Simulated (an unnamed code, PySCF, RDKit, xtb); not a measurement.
# ZrNH2F3: ranking a sample of isomers

Which of a sample of isomers of ZrNH2F3 is the most stable in the gas at 298.15 K, and what are its properties? The sample is small against all isomers, and the most stable one of this formula need not be in it. One structure proposed beforehand is put among the starts (marked given), to see whether the search confirms or beats it.

Plan: many cheap relaxations first (GFN2-xTB), then density-functional screening, relaxation at PBE0-D4/def2-SVP, vibrations and a final energy. The numbers are computed, not measured.

1 further run of the same task is left out (set aside as unsound or not needed).

**1. Drawing up candidates**

Isomers were drawn by moving bonds and hydrogen atoms under normal valences; this is a sample, not all of them. O–O, O–halogen and N–halogen bonds and N–N–N chains are not drawn. That gives 1 candidate.

| label | SMILES | spin |
| --- | --- | --- |
| c289 | [NH2][Zr]([F])([F])[F] | singlet |

Candidates are built by distance geometry, with a force field where one applies, in up to four conformers (letters a to d). 5 more come from a given structure, shaken or with two atoms exchanged.

**2. First filter: tight binding**

All 8 starts are relaxed the same way. One of them, c837 (given structure shaken), in full:

start.xyz reads:

```xyz
7
c837
F      1.758670    -1.009979     0.709307
F     -0.882799    -1.937345    -0.448558
F      1.206755     0.517621    -1.585041
N     -0.585949     0.946551     0.556126
Zr     0.662340    -0.250267    -0.581878
H     -1.995073     1.076485     0.573330
H     -0.070078     1.682932     1.392641
```

Launch:

```
$ xtb start.xyz --gfn 2 --opt
```

Output, cut to the lines that bear on the results:

```text
* xtb version 6.7.1
[...]
          :  # basis functions                  28          :
[...]
          :  # electrons                        32          :
[...]
          :  Hamiltonian                  GFN2-xTB          :
[...]
          :  net charge                          0          :
          :  unpaired electrons                  0          :
[...]
   *** convergence criteria satisfied after 12 iterations ***
[...]
   *** GEOMETRY OPTIMIZATION CONVERGED AFTER 15 ITERATIONS ***
[...]
   *** convergence criteria satisfied after 3 iterations ***
[...]
         ::                     SUMMARY                     ::
         :::::::::::::::::::::::::::::::::::::::::::::::::::::
         :: total energy             -20.050901029487 Eh    ::
         :: gradient norm              0.000597014835 Eh/a0 ::
         :: HOMO-LUMO gap              3.165030248914 eV    ::
         ::.................................................::
         :: SCC energy               -20.126935554934 Eh    ::
         :: -> isotropic ES            0.092760225888 Eh    ::
         :: -> anisotropic ES          0.000321527570 Eh    ::
         :: -> anisotropic XC         -0.000608760179 Eh    ::
         :: -> dispersion             -0.002486975160 Eh    ::
         :: repulsion energy           0.076034525446 Eh    ::
         :: add. restraining           0.000000000000 Eh    ::
         :: total charge               0.000000000000 e     ::
         :::::::::::::::::::::::::::::::::::::::::::::::::::::
[...]
        16        2.0000           -0.3996264             -10.8744 (HOMO)
        17                         -0.2833137              -7.7094 (LUMO)
[...]
     #   Z          covCN         q      C6AA      α(0)
     1   9 F        0.641    -0.429    13.921     4.403
     2   9 F        0.641    -0.429    13.930     4.404
     3   9 F        0.641    -0.429    13.927     4.404
     4   7 N        2.468    -0.510    33.708     8.622
     5  40 Zr       2.715     1.402    98.887    23.899
     6   1 H        0.881     0.198     1.113     1.652
     7   1 H        0.880     0.197     1.116     1.654
[...]
     #   Z sym  total        # sym  WBO       # sym  WBO       # sym  WBO
 ---------------------------------------------------------------------------
     1   9 F    0.991 --     5 Zr   0.891
     2   9 F    0.990 --     5 Zr   0.890
     3   9 F    0.988 --     5 Zr   0.885
     4   7 N    3.027 --     5 Zr   1.139     6 H    0.883     7 H    0.883
     5  40 Zr   3.951 --     4 N    1.139     1 F    0.891     2 F    0.890
                             3 F    0.885
     6   1 H    0.961 --     4 N    0.883
     7   1 H    0.961 --     4 N    0.883
 ---------------------------------------------------------------------------
[...]
molecular dipole:
                 x           y           z       tot (Debye)
 q only:       -0.766       0.916       0.738
   full:       -0.611       0.627       0.656       2.781
molecular quadrupole (traceless):
[...]
          | TOTAL ENERGY              -20.050901029487 Eh   |
          | GRADIENT NORM               0.000597014835 Eh/α |
          | HOMO-LUMO GAP               3.165030248914 eV   |
           -------------------------------------------------
[...]
```

**3. Distinct minima at GFN2-xTB**

8 of the 8 relaxations converged; 5 ended on a minimum already found. 3 distinct structures remain:

| label | start | SMILES after | spin | energy (kcal/mol) |
| --- | --- | --- | --- | --- |
| c403 | altered | [NH2][Zr]([F])([F])[F] | singlet | 0.0 |
| c289a | given | [NH2][Zr]([F])([F])[F] | singlet | 0.1 |
| c823 | altered | [NH2][Zr]([F])([F])[F] | triplet | 104.3 |

GFN2-xTB has no spin polarisation, so it can't rank spin states and is rough for open shells.

**4. Single points on the low minima**

A choice of the minima (the low ones first, few conformers of a pattern, up to a cap) and the lowest that fell apart get a single point at r2SCAN-D4/def2-SVP on the tight-binding geometry, and one at HF/STO-3G for comparison. The first, c289a:

input.yaml reads:

```yaml
crystal:
  periodic: [false, false, false]
  atoms:
    - symbol: F
      position_ang: [1.615150, -1.488880, 0.622390]
    - symbol: F
      position_ang: [-0.880010, -1.650960, -1.226050]
    - symbol: F
      position_ang: [1.262660, 0.465400, -1.670780]
    - symbol: "N"
      position_ang: [-0.630330, 0.721990, 0.776080]
    - symbol: Zr
      position_ang: [0.371240, -0.551380, -0.397130]
    - symbol: H
      position_ang: [-1.569990, 1.065500, 0.545350]
    - symbol: H
      position_ang: [-0.168720, 1.438340, 1.350140]
basis:
  gaussian: {orbitals: def2-SVP}
magnetization: {spin_polarized: false}
hamiltonian: {xc: r2scan, dispersion: d4}
scf: {lower_state_search: off}
output: {orbitals: {seedname: orbitals}}
```

Launch:

```
$ dft run input.yaml --threads 2 --pin off --max-ram 5220MiB --events-out events.jsonl --progress --plain --runs-dir runs
```

Output, cut to the lines that bear on the results:

```text
Warning: RAYON_NUM_THREADS=2 ignored (pool sized by the plan → 2); use --threads N
Functional definition: r2SCAN
  name "r2SCAN"
[...]
1010 factors; their error is unknown
[...]
mean field -10950.48732840 eV, -402.4229868119 hartree, gradient 4.4e-6 eV, S^2 0.000000; 0 other end points of the search recorded, 0 dependent functions left out
reference -10950.48735915 eV, -402.4229879419 hartree; 24, 24 occupied and 73, 73 virtual orbitals, 1010 factors
Total energy: -10950.51722284 eV, -402.4240854122 hartree
Checks for a lower state left out: stability, starts, cluster_reference, orbital_swaps, neighbouring_geometries, increment
```

It took 0.99 s on 2 threads of Intel Xeon 6975P-C (Granite Rapids), shared host.

Relative energies in kcal/mol, each column from its lowest structure that stays in one piece:

| label | SMILES | spin | GFN2-xTB | HF/STO-3G | r2SCAN-D4/def2-SVP |
| --- | --- | --- | --- | --- | --- |
| c289a | [NH2][Zr]([F])([F])[F] | singlet | 0.1 | 0.0 | 0.0 |
| c403 | [NH2][Zr]([F])([F])[F] | singlet | 0.0 | 0.4 | 0.2 |
| c823 | [NH2][Zr]([F])([F])[F] | triplet | 104.3 | 87.6 | 87.4 |

**5. Refinement at PBE0-D4/def2-SVP**

3 candidates are relaxed at PBE0-D4/def2-SVP (chosen among the lowest in one piece, with other spins of them). The first, c289a:

input.yaml reads:

```yaml
crystal:
  periodic: [false, false, false]
  atoms:
    - {symbol: F, position_ang: [1.615150, -1.488880, 0.622390]}
    - {symbol: F, position_ang: [-0.880010, -1.650960, -1.226050]}
    - {symbol: F, position_ang: [1.262660, 0.465400, -1.670780]}
    - {symbol: N, position_ang: [-0.630330, 0.721990, 0.776080]}
    - {symbol: Zr, position_ang: [0.371240, -0.551380, -0.397130]}
    - {symbol: H, position_ang: [-1.569990, 1.065500, 0.545350]}
    - {symbol: H, position_ang: [-0.168720, 1.438340, 1.350140]}
basis:
  gaussian:
    orbitals: def2-SVP
scf:
  lower_state_search: off
hamiltonian:
  xc: {name: PBE0}
  dispersion: d4
relax:
  f_tol: 0.003
```

Launch:

```
$ dft run input.yaml --threads 2 --pin off --max-ram 5220MiB --events-out events.jsonl --progress --plain --runs-dir runs
```

Output, cut to the lines that bear on the results:

```text
Warning: RAYON_NUM_THREADS=2 ignored (pool sized by the plan → 2); use --threads N
[...]
Functional definition: PBE0
  name "PBE0"
[...]
1039 factors; integrals over basis functions are off by at most 3.1e-4 eV
[...]
mean field -10944.14135093 eV, -402.1897764414 hartree, gradient 6.9e-6 eV, S^2 0.000000; 0 other end points of the search recorded, 0 dependent functions left out
[...]
reference -10944.14141128 eV, -402.1897786589 hartree; 24, 24 occupied and 73, 73 virtual orbitals, 1039 factors
relax step   1: F+E_penalty+E_count = -10944.24771917 eV  Δ(F+E_penalty+E_count) = +0.000e0 eV  max|allowed force component| = 1.195e0 eV/Å  Δτ_max = 0.0000 Å  (16 SCF iters, accepted)
[...]
relax step   6: F+E_penalty+E_count = -10944.40597417 eV  Δ(F+E_penalty+E_count) = -3.237e-4 eV  max|allowed force component| = 2.185e-2 eV/Å  Δτ_max = 0.0112 Å  (21 SCF iters, accepted)
[...]
relax step   7: F+E_penalty+E_count = -10944.40600658 eV  Δ(F+E_penalty+E_count) = -3.242e-5 eV  max|allowed force component| = 6.188e-4 eV/Å  Δτ_max = 0.0044 Å  (14 SCF iters, accepted)
Total energy: -10944.40606755 eV, -402.1995045977 hartree
Atom 0 at     1.632056    -1.433459     0.672611 Å, force    -0.000077     0.000008    -0.000505 eV/Å
Atom 1 at    -0.935361    -1.652754    -1.249308 Å, force    -0.000309     0.000030     0.000192 eV/Å
Atom 2 at     1.365923     0.398586    -1.772138 Å, force     0.000106     0.000091     0.000371 eV/Å
Atom 3 at    -0.616996     0.803260     0.707558 Å, force    -0.000072    -0.000218    -0.000619 eV/Å
Atom 4 at     0.369173    -0.529507    -0.433417 Å, force     0.000502    -0.000204     0.000308 eV/Å
Atom 5 at    -1.607623     1.029792     0.637616 Å, force    -0.000252    -0.000081     0.000058 eV/Å
Atom 6 at    -0.207172     1.384092     1.437077 Å, force     0.000101     0.000374     0.000196 eV/Å
Dipole moment:    -0.313789     0.325354     0.328450 e Å
Checks for a lower state left out: stability, starts, cluster_reference, orbital_swaps, neighbouring_geometries, increment
```

Run time: 8.4 s. Hardware: 2 threads of Intel Xeon 6975P-C (Granite Rapids), shared host.

Energy change by step (eV): 0.0000, -0.1399, -0.1552, -0.1579, -0.1572, -0.1583, -0.1583.

After the run. Bond lengths: F1–Zr5 1.907 Å, F2–Zr5 1.905 Å, F3–Zr5 1.910 Å, N4–Zr5 2.013 Å, N4–H6 1.019 Å, N4–H7 1.019 Å. Angles: F1–Zr5–F2 115.0°, F1–Zr5–F3 106.9°, F1–Zr5–N4 108.0°, F2–Zr5–F3 110.1°, F2–Zr5–N4 107.3°, F3–Zr5–N4 109.3°, Zr5–N4–H6 125.8°, Zr5–N4–H7 125.9°, H6–N4–H7 108.3°.

**6. Ranking at PBE0-D4/def2-SVP**

| label | spin | r2SCAN-D4/def2-SVP (kcal/mol) | PBE0-D4/def2-SVP, relaxed (kcal/mol) | time | note |
| --- | --- | --- | --- | --- | --- |
| c289a | singlet | 0.0 | 0.0 | 8.4 s |  |
| c403 | singlet | 0.2 | 0.0 | 8.7 s | same minimum as c289a |
| c823 | triplet | 87.4 | 82.6 | 58 s |  |

c289a: Bond lengths: F1–Zr5 1.907 Å, F2–Zr5 1.905 Å, F3–Zr5 1.910 Å, N4–Zr5 2.013 Å, N4–H6 1.019 Å, N4–H7 1.019 Å. Angles: F1–Zr5–F2 115.0°, F1–Zr5–F3 106.9°, F1–Zr5–N4 108.0°, F2–Zr5–F3 110.1°, F2–Zr5–N4 107.3°, F3–Zr5–N4 109.3°, Zr5–N4–H6 125.8°, Zr5–N4–H7 125.9°, H6–N4–H7 108.3°.

c403: Bond lengths: F1–Zr5 1.906 Å, F2–Zr5 1.906 Å, F3–Zr5 1.910 Å, N4–Zr5 2.013 Å, N4–H6 1.019 Å, N4–H7 1.019 Å. Angles: F1–Zr5–F2 115.3°, F1–Zr5–F3 108.4°, F1–Zr5–N4 107.6°, F2–Zr5–F3 108.3°, F2–Zr5–N4 107.7°, F3–Zr5–N4 109.4°, Zr5–N4–H6 125.8°, Zr5–N4–H7 125.9°, H6–N4–H7 108.3°.

c823: Bond lengths: F1–Zr5 1.918 Å, F2–Zr5 1.929 Å, F3–Zr5 1.929 Å, N4–Zr5 2.399 Å, N4–H6 1.030 Å, N4–H7 1.027 Å. Angles: F1–Zr5–F2 110.9°, F1–Zr5–F3 110.9°, F1–Zr5–N4 149.5°, F2–Zr5–F3 130.9°, F2–Zr5–N4 78.5°, F3–Zr5–N4 78.5°, Zr5–N4–H6 122.2°, Zr5–N4–H7 130.6°, H6–N4–H7 107.2°.

**7. Are they minima? Harmonic frequencies**

The lowest few in one piece go on as finalists. Harmonic vibrations at PBE0-D4/def2-SVP test each finalist and give the zero-point energy and the thermal terms. The first, c289a:

input.yaml reads:

```yaml
crystal:
  periodic: [false, false, false]
  atoms:
    - {symbol: F, position_ang: [1.632056, -1.433459, 0.672611]}
    - {symbol: F, position_ang: [-0.935361, -1.652754, -1.249308]}
    - {symbol: F, position_ang: [1.365923, 0.398586, -1.772138]}
    - {symbol: N, position_ang: [-0.616996, 0.803260, 0.707558]}
    - {symbol: Zr, position_ang: [0.369173, -0.529507, -0.433417]}
    - {symbol: H, position_ang: [-1.607623, 1.029792, 0.637616]}
    - {symbol: H, position_ang: [-0.207172, 1.384092, 1.437077]}
basis:
  gaussian: {orbitals: def2-SVP}
total_charge: 0
hamiltonian: {xc: {name: PBE0}, dispersion: d4}
scf: {lower_state_search: off}
phonons: {}
```

Launch:

```
$ dft run input.yaml --threads 2 --pin off --max-ram 5220MiB --events-out events.jsonl --progress --plain --runs-dir runs
```

Output, cut to the lines that bear on the results:

```text
Warning: RAYON_NUM_THREADS=2 ignored (pool sized by the plan → 2); use --threads N
[... 2 set-up lines as earlier in the session ...]
[...]
1039 factors; integrals over basis functions are off by at most 2.3e-4 eV
[...]
mean field -10944.30150619 eV, -402.1956620386 hartree, gradient 5.9e-6 eV, S^2 0.000000; 0 other end points of the search recorded, 0 dependent functions left out
[...]
reference -10944.30156718 eV, -402.1956642797 hartree; 24, 24 occupied and 73, 73 virtual orbitals, 1039 factors
[...]
1039 factors; integrals over basis functions are off by at most 2.3e-4 eV
mean field -10944.30148786 eV, -402.1956613650 hartree, gradient 9.3e-7 eV, S^2 0.000000; 0 other end points of the search recorded, 0 dependent functions left out
[...]
reference -10944.30154886 eV, -402.1956636064 hartree; 24, 24 occupied and 73, 73 virtual orbitals, 1039 factors
[...]
1039 factors; integrals over basis functions are off by at most 2.3e-4 eV
[...]
WARN: phonons: modes at or below zero, which the zero-point energy, F, S and C_V leave out: 1, the lowest at -13.47 cm⁻¹. A minimum has none, and a first-order saddle one
[...]
Total energy: -10944.40606442 eV, -402.1995044825 hartree
Atom 0 at     1.632056    -1.433459     0.672611 Å, force     0.000051    -0.000099    -0.000352 eV/Å
Atom 1 at    -0.935361    -1.652754    -1.249308 Å, force    -0.000306     0.000083     0.000190 eV/Å
Atom 2 at     1.365923     0.398586    -1.772138 Å, force     0.000044     0.000093     0.000394 eV/Å
Atom 3 at    -0.616996     0.803260     0.707558 Å, force    -0.000140    -0.000220    -0.000577 eV/Å
Atom 4 at     0.369173    -0.529507    -0.433417 Å, force     0.000462    -0.000156     0.000140 eV/Å
Atom 5 at    -1.607623     1.029792     0.637616 Å, force    -0.000234    -0.000086     0.000060 eV/Å
Atom 6 at    -0.207172     1.384092     1.437077 Å, force     0.000124     0.000384     0.000145 eV/Å
Dipole moment:    -0.313790     0.325355     0.328451 e Å
Vibrations: -13.47 152.13 157.13 165.81 176.13 205.18 468.46 489.95 670.42 676.93 688.42 702.88 1499.89 3563.31 3655.11 cm⁻¹, zero-point energy 0.822745 eV
Checks for a lower state left out: stability, starts, cluster_reference, orbital_swaps, neighbouring_geometries, increment
```

Wall time 46 s (2 threads of Intel Xeon 6975P-C (Granite Rapids), shared host).

**8. Zero-point energy and free-energy terms**

At 298.15 K and 1 atm, ideal gas, rigid rotor and harmonic oscillator:

| label | SMILES | spin | point group | lowest mode (cm⁻¹) | zero-point (kcal/mol) | G − E (kcal/mol) |
| --- | --- | --- | --- | --- | --- | --- |
| c289a | [NH2][Zr]([F])([F])[F] | singlet | C1 | 13i | 19.0 | -1.4 |
| c823 | [NH2][Zr]([F])([F])[F] | triplet | Cs | 83 | 18.0 | -4.0 |


c289a keeps an imaginary mode, a small one that points to a nearly free motion; the harmonic terms are rough for it.

**9. The final energy**

Each finalist gets a single point at CCSD(T)/def2-SVP + MP2/def2-TZVPP - MP2/def2-SVP.

c289a, CCSD(T)/def2-SVP:

input.yaml, as its differences from that of step 7:

```diff
@@ -6,3 +6,3 @@
     - {symbol: F, position_ang: [1.365923, 0.398586, -1.772138]}
-    - {symbol: N, position_ang: [-0.616996, 0.803260, 0.707558]}
+    - {symbol: "N", position_ang: [-0.616996, 0.803260, 0.707558]}
     - {symbol: Zr, position_ang: [0.369173, -0.529507, -0.433417]}
@@ -13,4 +13,2 @@
 total_charge: 0
-hamiltonian: {xc: {name: PBE0}, dispersion: d4}
-scf: {lower_state_search: off}
-phonons: {}
+correlation: {method: ccsd_t, frozen_orbitals: {Zr: 0, "N": 1, H: 0, F: 1}}
```

Launch:

```
$ dft run input.yaml --threads 2 --pin off --max-ram 5220MiB --events-out events.jsonl --progress --plain --runs-dir runs
```

Output, cut to the lines that bear on the results:

```text
Warning: RAYON_NUM_THREADS=2 ignored (pool sized by the plan → 2); use --threads N
Functional definition: HF
  name "HF"
[...]
955 factors; integrals over basis functions are off by at most 1.3e-3 eV
[...]
mean field -10897.29353297 eV, -400.4681508856 hartree, gradient 1.2e-6 eV, S^2 0.000000; 0 other end points of the search recorded, 0 dependent functions left out
4 core orbitals not correlated: weight in the atoms' cores, before any rotation towards them, 1.000 or more for the frozen orbitals, at most 0.000 for the correlated occupied ones
reference -10897.29353297 eV, -400.4681508856 hartree; 20, 20 occupied and 73, 73 virtual orbitals, 955 factors
second order -26.69891344 eV of doubles, -0.00000000 eV of singles
cycle   1  -26.03540459 eV  change    6.6e-1 eV  update   1.7e-1
[...]
cycle   9  -26.89228701 eV  change   -3.4e-5 eV  update   4.5e-5
perturbative correction -0.67265717 eV, -0.0247196949 hartree
Total energy: -10924.85847714 eV, -401.4811438999 hartree
```

Run time: 6.9 s. Hardware: 2 threads of Intel Xeon 6975P-C (Granite Rapids), shared host.

**10. c289a at MP2/def2-TZVPP**

input.yaml reads:

```yaml
crystal:
  periodic: [false, false, false]
  atoms:
    - {symbol: F, position_ang: [1.632056, -1.433459, 0.672611]}
    - {symbol: F, position_ang: [-0.935361, -1.652754, -1.249308]}
    - {symbol: F, position_ang: [1.365923, 0.398586, -1.772138]}
    - {symbol: N, position_ang: [-0.616996, 0.803260, 0.707558]}
    - {symbol: Zr, position_ang: [0.369173, -0.529507, -0.433417]}
    - {symbol: H, position_ang: [-1.607623, 1.029792, 0.637616]}
    - {symbol: H, position_ang: [-0.207172, 1.384092, 1.437077]}
basis:
  gaussian:
    orbitals: def2-TZVPP
correlation:
  method: mp2
  frozen_orbitals: {Zr: 0, "N": 1, H: 0, F: 1}
```

Launch:

```
$ dft run input.yaml --threads 2 --pin off --max-ram 5220MiB --events-out events.jsonl --progress --plain --runs-dir runs
```

Output:

```text
Warning: RAYON_NUM_THREADS=2 ignored (pool sized by the plan → 2); use --threads N
[... 2 set-up lines as earlier in the session ...]
  exchange = exact_x
  correlation = 0
1341 factors; integrals over basis functions are off by at most 1.2e-3 eV
mean field evaluation 1: about -10902.4217 eV, gradient 6.6e1 eV
mean field evaluation 2: about -10902.5158 eV, gradient 6.7e1 eV
mean field evaluation 4: about -10909.7836 eV, gradient 2.7e0 eV
mean field evaluation 8: about -10909.8466 eV, gradient 3.4e-1 eV
mean field -10909.84694116 eV, -400.9294801277 hartree, gradient 9.7e-6 eV, S^2 0.000000; 0 other end points of the search recorded, 0 dependent functions left out
4 core orbitals not correlated: weight in the atoms' cores, before any rotation towards them, 1.000 or more for the frozen orbitals, at most 0.000 for the correlated occupied ones
reference -10909.84694116 eV, -400.9294801277 hartree; 20, 20 occupied and 184, 184 virtual orbitals, 1341 factors
second order -35.85813000 eV of doubles, -0.00000000 eV of singles
Total energy: -10945.70507116 eV, -402.2472420996 hartree
```

Run time: 2.6 s. Hardware: 2 threads of Intel Xeon 6975P-C (Granite Rapids), shared host.

**11. c823 at CCSD(T)/def2-SVP**

input.yaml reads:

```yaml
crystal:
  periodic: [false, false, false]
  atoms:
    - {symbol: F, position_ang: [1.438379, -2.530423, -0.266388]}
    - {symbol: F, position_ang: [1.812754, 0.476856, 0.660031]}
    - {symbol: F, position_ang: [-0.399396, -0.513679, -1.878309]}
    - {symbol: N, position_ang: [-0.921209, 0.820587, 0.482623]}
    - {symbol: Zr, position_ang: [0.697515, -0.762236, -0.310899]}
    - {symbol: H, position_ang: [-0.959029, 1.789677, 0.134355]}
    - {symbol: H, position_ang: [-1.669013, 0.719230, 1.178586]}
basis:
  gaussian: {orbitals: def2-SVP}
scf: {omitted_lower_state_checks: [cluster_reference]}
correlation: {method: ccsd_t, frozen_orbitals: {Zr: 0, "N": 1, H: 0, F: 1}}
magnetization: {spin_polarized: true, initial_magnetization: 2}
```

Launch:

```
$ dft run input.yaml --threads 2 --pin off --max-ram 5220MiB --events-out events.jsonl --progress --plain --runs-dir runs
```

Output, cut to the lines that bear on the results:

```text
Warning: RAYON_NUM_THREADS=2 ignored (pool sized by the plan → 2); use --threads N
[... 2 set-up lines as earlier in the session ...]
[...]
956 factors; integrals over basis functions are off by at most 9.7e-4 eV
[...]
mean field -10894.93003065 eV, -400.3812937777 hartree, gradient 8.4e-6 eV, S^2 2.011179; 6 other end points of the search recorded, 0 dependent functions left out
4 core orbitals not correlated: weight in the atoms' cores, before any rotation towards them, 1.000 or more for the frozen orbitals, at most 0.000 for the correlated occupied ones
reference -10894.93003065 eV, -400.3812937777 hartree; 21, 19 occupied and 72, 74 virtual orbitals, 956 factors
second order -25.22976639 eV of doubles, -0.00000000 eV of singles
cycle   1  -24.99596972 eV  change    2.3e-1 eV  update   1.6e-1
[...]
cycle  14  -25.82200560 eV  change   -1.3e-5 eV  update   1.1e-5
perturbative correction -0.57112906 eV, -0.0209886058 hartree
Total energy: -10921.32316531 eV, -401.3512235864 hartree
Checks for a lower state left out: cluster_reference
```

Wall time 34 s (2 threads of Intel Xeon 6975P-C (Granite Rapids), shared host); peak memory 1.1 GiB.

(Part 1 of 2 ends here.)
